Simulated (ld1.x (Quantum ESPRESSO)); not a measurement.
**A TM potential for tungsten, from input to tests**

Task: generate the file, and judge it by its errors in other configurations, its logarithmic derivatives, its ghosts and its cutoff.

The numbers are computed with ld1.x (Quantum ESPRESSO) 7.5 (PBE, scalar-relativistic, spin-unpolarised reference atom).

### 1 The atom and the settings

Typed settings, in words:

```
element                 : tungsten (W, Z = 74)
type                    : norm-conserving Troullier–Martins (Kleinman–Bylander form)
frozen core             : [Xe] 4f14
valence charge          : 6
reference configuration : 5d4.5 6s1.5 6p0
partial waves           : 6s (bound): rc 2.60 bohr; 6p (bound, empty): rc 3.20 bohr; 5d (bound): rc 2.30 bohr
local potential         : the d channel
core correction         : a·sin(br)/r model core inside 1.25 bohr
```

An earlier all-electron run gives the scale for the radii.

All-electron outer shells of the reference configuration (PBE, scalar-relativistic, ld1.x):

| shell | level (eV) | outermost node (bohr) | outermost maximum (bohr) |
| --- | --- | --- | --- |
| 5p | -42.26 | 0.57 | 1.09 |
| 4f | -32.17 | – | 0.43 |
| 6s | -5.41 | 1.28 | 2.67 |
| 5d | -3.86 | 0.63 | 1.50 |
| 6p | -1.24 | 1.54 | 3.84 |

### 2 Generation

Input file W.in:

```
 &input
   title='W', zed=74., rel=1, dft='PBE', iswitch=3,
   config='[Xe] 4f14 5d4.5 6s1.5 6p0',
   nld=3, rlderiv=3.50, eminld=-2.0, emaxld=5.0, deld=0.02
 /
 &inputp
   pseudotype=2, tm=.true., lloc=2,
   nlcc=.true., rcore=1.25,
   file_pseudopw='W.UPF', file_wfcaegen='ae.wfc', file_wfcncgen='nc.wfc', file_beta='beta', file_chi='chi'
 /
3
6S  1  0   1.50   0.00  2.60  2.60  0.0
6P  2  1   0.00   0.00  3.20  3.20  0.0
5D  3  2   4.50   0.00  2.30  2.30  0.0
 &test
   configts(1)='5d4.5 6s1.5 6p0'
 /
```

On the command line:

```console
$ ld1.x < W.in > W.out
```

Output in W.out (without the banner and most projector matrices):

```text
     Program LD1 v.7.5
     --------------------------- All-electron run ----------------------------

     W
     scalar relativistic calculation

     atomic number is 74.00
     dft =PBE   lsd =0 sic =0 latt =0  beta=0.20 tr2=1.0E-14
     Exchange-correlation= PBE
                           (   1   4   3   4   0   0   0)
     mesh =1273 r(mesh) =  99.08072 a.u. xmin = -7.00 dx = 0.01250
     1 Ry =  13.60569312 eV, c = 137.03599908

     n l     nl                  e(Ry)          e(Ha)          e(eV)
     1 0     1S 1( 2.00)     -5107.9592     -2553.9796    -69497.3257
     2 0     2S 1( 2.00)      -881.5481      -440.7741    -11994.0734
     2 1     2P 1( 6.00)      -770.8607      -385.4303    -10488.0940
     3 0     3S 1( 2.00)      -202.9685      -101.4843     -2761.5273
     3 1     3P 1( 6.00)      -170.1956       -85.0978     -2315.6293
     4 0     4S 1( 2.00)       -41.8122       -20.9061      -568.8833
     4 1     4P 1( 6.00)       -31.0642       -15.5321      -422.6496
     3 2     3D 1(10.00)      -132.5285       -66.2643     -1803.1426
     5 0     5S 1( 2.00)        -5.7370        -2.8685       -78.0558
     5 1     5P 1( 6.00)        -3.1059        -1.5530       -42.2584
     4 2     4D 1(10.00)       -17.4480        -8.7240      -237.3920
     4 3     4F 1(14.00)        -2.3645        -1.1822       -32.1700
     5 2     5D 1( 4.50)        -0.2840        -0.1420        -3.8640
     6 0     6S 1( 1.50)        -0.3979        -0.1989        -5.4132
     6 1     6P 1( 0.00)        -0.0913        -0.0456        -1.2421

     final scf error:  5.3E-15 reached in  28 iterations

     Etot =  -32284.985079 Ry,  -16142.492540 Ha, -439259.599470 eV

     Ekin =   35580.447107 Ry,   17790.223553 Ha,  484096.644516 eV
     Encl =  -79837.835686 Ry,  -39918.917843 Ha,-1086249.091954 eV
     Eh   =   12617.875999 Ry,    6308.937999 Ha,  171674.948702 eV
     Exc  =    -645.472499 Ry,    -322.736249 Ha,   -8782.100735 eV

     normalization and overlap integrals

     s(1S/1S) =  1.000000  <r> =   0.0183  <r2> =    0.0005  r(max) =   0.0115
     s(2S/2S) =  1.000000  <r> =   0.0776  <r2> =    0.0071  r(max) =   0.0653
     s(2P/2P) =  1.000000  <r> =   0.0694  <r2> =    0.0059  r(max) =   0.0541
     s(3S/3S) =  1.000000  <r> =   0.2010  <r2> =    0.0462  r(max) =   0.1842
     s(3P/3P) =  1.000000  <r> =   0.2013  <r2> =    0.0470  r(max) =   0.1842
     s(4S/4S) =  1.000000  <r> =   0.4495  <r2> =    0.2281  r(max) =   0.4204
     s(4P/4P) =  1.000000  <r> =   0.4780  <r2> =    0.2599  r(max) =   0.4419
     s(3D/3D) =  1.000000  <r> =   0.1824  <r2> =    0.0390  r(max) =   0.1490
     s(5S/5S) =  1.000000  <r> =   1.0679  <r2> =    1.2821  r(max) =   0.9593
     s(5P/5P) =  1.000000  <r> =   1.2522  <r2> =    1.7806  r(max) =   1.0870
     s(4D/4D) =  1.000000  <r> =   0.5113  <r2> =    0.3030  r(max) =   0.4531
     s(4F/4F) =  1.000000  <r> =   0.6080  <r2> =    0.4651  r(max) =   0.4310
     s(5D/5D) =  1.000000  <r> =   2.1302  <r2> =    5.6216  r(max) =   1.5045
     s(6S/6S) =  1.000000  <r> =   3.2270  <r2> =   11.9308  r(max) =   2.6736
     s(6P/6P) =  1.000000  <r> =   5.0030  <r2> =   29.5513  r(max) =   3.8418

     ------------------------ End of All-electron run ------------------------

     --------------------- Generating NC pseudopotential ---------------------

      Generating local pot.: lloc=2, matching radius rcloc =   2.3000

      Computing core charge for nlcc:

       r > 1.26 : true rho core
       r < 1.26 : rho core = a sin(br)/r    a=  13.31  b=   2.00

      Integrated core pseudo-charge :  12.56

      Wfc   6S  rcut= 2.575  Using Troullier-Martins method

      Wfc   6P  rcut= 3.225  Using Troullier-Martins method

     ------------------- End of pseudopotential generation -------------------

     [... the all-electron block is printed once more ...]


     Computing logarithmic derivative in   3.49805
     Computing logarithmic derivative in   3.49805
     Computing the partial wave expansion
     R is outside the sphere for l=    0 j= 0.00
     R is outside the sphere for l=    1 j= 0.00
       no projector for channel:   2

     ---------------------- Testing the pseudopotential ----------------------

     W
     scalar relativistic calculation

     atomic number is 74.00   valence charge is  6.00
     dft =PBE   lsd =0 sic =0 latt =0  beta=0.20 tr2=1.0E-14
     mesh =1273 r(mesh) =  99.08072 xmin = -7.00 dx = 0.01250

     n l     nl             e AE (Ry)        e PS (Ry)    De AE-PS (Ry)
     3 2     5D   1( 4.50)       -0.28400       -0.28400        0.00000
     1 0     6S   1( 1.50)       -0.39787       -0.39787        0.00000
     2 1     6P   1( 0.00)       -0.09129       -0.09129       -0.00000

     eps = 1.6E-15  iter = 16

     Etot =  -32284.985079 Ry,  -16142.492540 Ha, -439259.599470 eV
     Etotps =   -33.704016 Ry,     -16.852008 Ha,    -458.566504 eV

     Ekin =      13.905331 Ry,       6.952666 Ha,     189.191669 eV
     Encl =     -37.868989 Ry,     -18.934494 Ha,    -515.233840 eV
     Ehrt =      13.691762 Ry,       6.845881 Ha,     186.285913 eV
     Ecxc =     -24.054161 Ry,     -12.027080 Ha,    -327.273529 eV
     (Ecc =     -18.685837 Ry,      -9.342919 Ha,    -254.233768 eV)
     Epseu=       0.622040 Ry,       0.311020 Ha,       8.463284 eV

     ---------------------- End of pseudopotential test ----------------------
```

It took 3.1 s on 1 thread of Intel Xeon Platinum 8488C, shared host. (Generation and the later configuration tests together.)

Partial waves on a coarse radial grid (AE all-electron, PS pseudo):

| r (bohr) | 5d AE | 5d PS |
| --- | --- | --- |
| 0.160 | 0.1499 | 0.0050 |
| 0.320 | -0.2715 | 0.0378 |
| 0.480 | -0.2542 | 0.1148 |
| 0.640 | 0.0136 | 0.2345 |
| 0.800 | 0.2895 | 0.3781 |
| 0.960 | 0.4966 | 0.5177 |
| 1.120 | 0.6284 | 0.6288 |
| 1.280 | 0.6995 | 0.6989 |
| 1.440 | 0.7269 | 0.7288 |
| 1.600 | 0.7253 | 0.7276 |
| 1.760 | 0.7053 | 0.7066 |
| 1.920 | 0.6746 | 0.6750 |
| 2.080 | 0.6381 | 0.6382 |
| 2.240 | 0.5990 | 0.5990 |
| 2.400 | 0.5593 | 0.5593 |
| 2.560 | 0.5202 | 0.5202 |
| 2.720 | 0.4823 | 0.4823 |
| 2.880 | 0.4462 | 0.4462 |
| 3.040 | 0.4121 | 0.4121 |
| 3.200 | 0.3799 | 0.3799 |
| 3.360 | 0.3498 | 0.3498 |
| 3.520 | 0.3217 | 0.3217 |
| 3.680 | 0.2956 | 0.2956 |
| 3.840 | 0.2714 | 0.2714 |
| 4.000 | 0.2491 | 0.2491 |
| 4.160 | 0.2284 | 0.2284 |

(Continued in part 2 of 2.)
